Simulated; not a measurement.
# SrTl: a trial structure relaxed

The task: take a trial cell of SrTl to zero force and stress.

Method: DFT PBE, scalar-relativistic, plane waves, PAW.

2 further runs of the same task are left out: 1 that didn't finish, 1 set aside as unsound or not needed.

### Step 1. The structure to begin with

The structure is tetragonal, space group P4/mmm (No. 123). Conventional cell: a = 5.269 Å, b = 5.269 Å, c = 14.000 Å, α = 90.00°, β = 90.00°, γ = 90.00°. Sr (site symmetry 4/mmm) is surrounded by 4 Tl at 3.73 Å. Tl (site symmetry 4/mmm) is surrounded by 4 Sr at 3.73 Å.

As a file:

```
CELL_PARAMETERS angstrom
5.26876 0.00000 0.00000
0.00000 5.26876 0.00000
0.00000 0.00000 14.00000
ATOMIC_POSITIONS crystal
Sr 0.00000 0.00000 0.50000
Tl 0.50000 0.50000 0.50000
```

A structure generator made this guess: random sheet by layer group and Wyckoff sites. Its size is a rough estimate.

It is a sheet, periodic along a and b, with vacuum along c; volumes and pressures of the box carry no meaning, and space groups named for it are those of the box.

### Step 2. A first look at the guess

Input file input.yaml:

```yaml
crystal:
  lattice:
    - [5.268759, 0.0, 0.0]
    - [0.0, 5.268759, 0.0]
    - [0.0, 0.0, 14.0]
  atoms:
    - { symbol: Sr, position: [0.0, 0.0, 0.5] }
    - { symbol: Tl, position: [0.5, 0.5, 0.5] }
  periodic: [true, true, false]
basis:
  ecutwfc: 420
kpoints:
  mp_grid: { grid: [4, 4, 1] }
hamiltonian:
  xc: pbe
scf:
  occupations: { method: gaussian, width: 0.1 }
  lower_state_search: "off"
output:
  forces: true
  stress: true
  eigenvalues: true
```

Launch:

```bash
$ dft run input.yaml --threads 1 --pin off --max-ram 2048MiB --backend cpu --events-out ev --progress --plain --runs-dir out
```

What it wrote, cut to the lines that bear on the results:

```text
Warning: crystal.periodic: the lattice vector that does not repeat stood 0.000° off the slab's normal, 14.000 Å along it as the deck builds it. The run solves the slab on a vector along the normal, 23.800 Å long, with every atom where it was (on the deck's vector they left 14.00 Å outside [...]
Warning: RAYON_NUM_THREADS=1 ignored (pool sized by the plan → 1); use --threads N
[...]
Pseudopotentials: kind: paw
Pseudopotential: Sr, paw, valence charge 10, recommended cutoff 420 eV (normal), Sr.paw
Pseudopotential: Tl, paw, valence charge 13, recommended cutoff 420 eV (normal), Tl.paw
Functional definition: PBE
[...]
Crystal: 2 atoms, lattice volume = 660.684 Å³
Basis set: ecut = 420 eV, 12903 PW (Γ), exchange–correlation on 72×72×320 points (8 copies of the dense FFT grid, shifted against one another)
[...]
SCF iter  10: F=-14987.358186 eV  HF=-14987.358186 eV  |F-HF|=3.50e-8  |Δ(HF+E_count)|=   3.07e-7  Δρ=1.21e-6  dr2=7.92e-9  ethr=4.35e-10  ⟨swp⟩=11.5  Hψ=589  notcnv=0
[...]
SCF converged after 10 iterations
Free energy (F): -14987.358186 eV
[...]
E sigma→0 (E₀):  -14987.337689 eV
Entropy (-TS):   -0.040995 eV (-20.497 meV/atom)
Fermi energy:    -2.935981 eV
[...]
--- Forces (eV/Å), atoms counted from 1 ---
  atom   1  Sr    -0.00000000     0.00000000     0.00000000
  atom   2  Tl     0.00000000     0.00000000     0.00000000
[...]
--- 2D stress c σ (N/m, compression-positive) ---
       -1.209163       0.000000       0.000000
        0.000000      -1.209163       0.000000
        0.000000       0.000000       0.000000
  P = ½ c Tr σ = -1.2092 N/m
--- Band table (eV; the first three rows and the last of 6) ---
  k-point 0: bands = ["-40.2068", "-22.2929", "-22.0737", "-22.0737", "-14.5733", "-14.5253", "-14.5253", "-14.4606", "-14.4223", "-9.2859", "-3.0722", "-2.2878", "-1.6193", "-1.6186", "-1.6186", "-0.4511"]
[...]
```

Wall time 6.7 s (1 thread of Arm Neoverse V1, shared host); peak memory 0.62 GiB.

Read-out: largest force 0.00 eV/Å, gap on this mesh none (metal). A guess like this is first relaxed loosely on the coarse mesh.

[end of part 1 of 3]
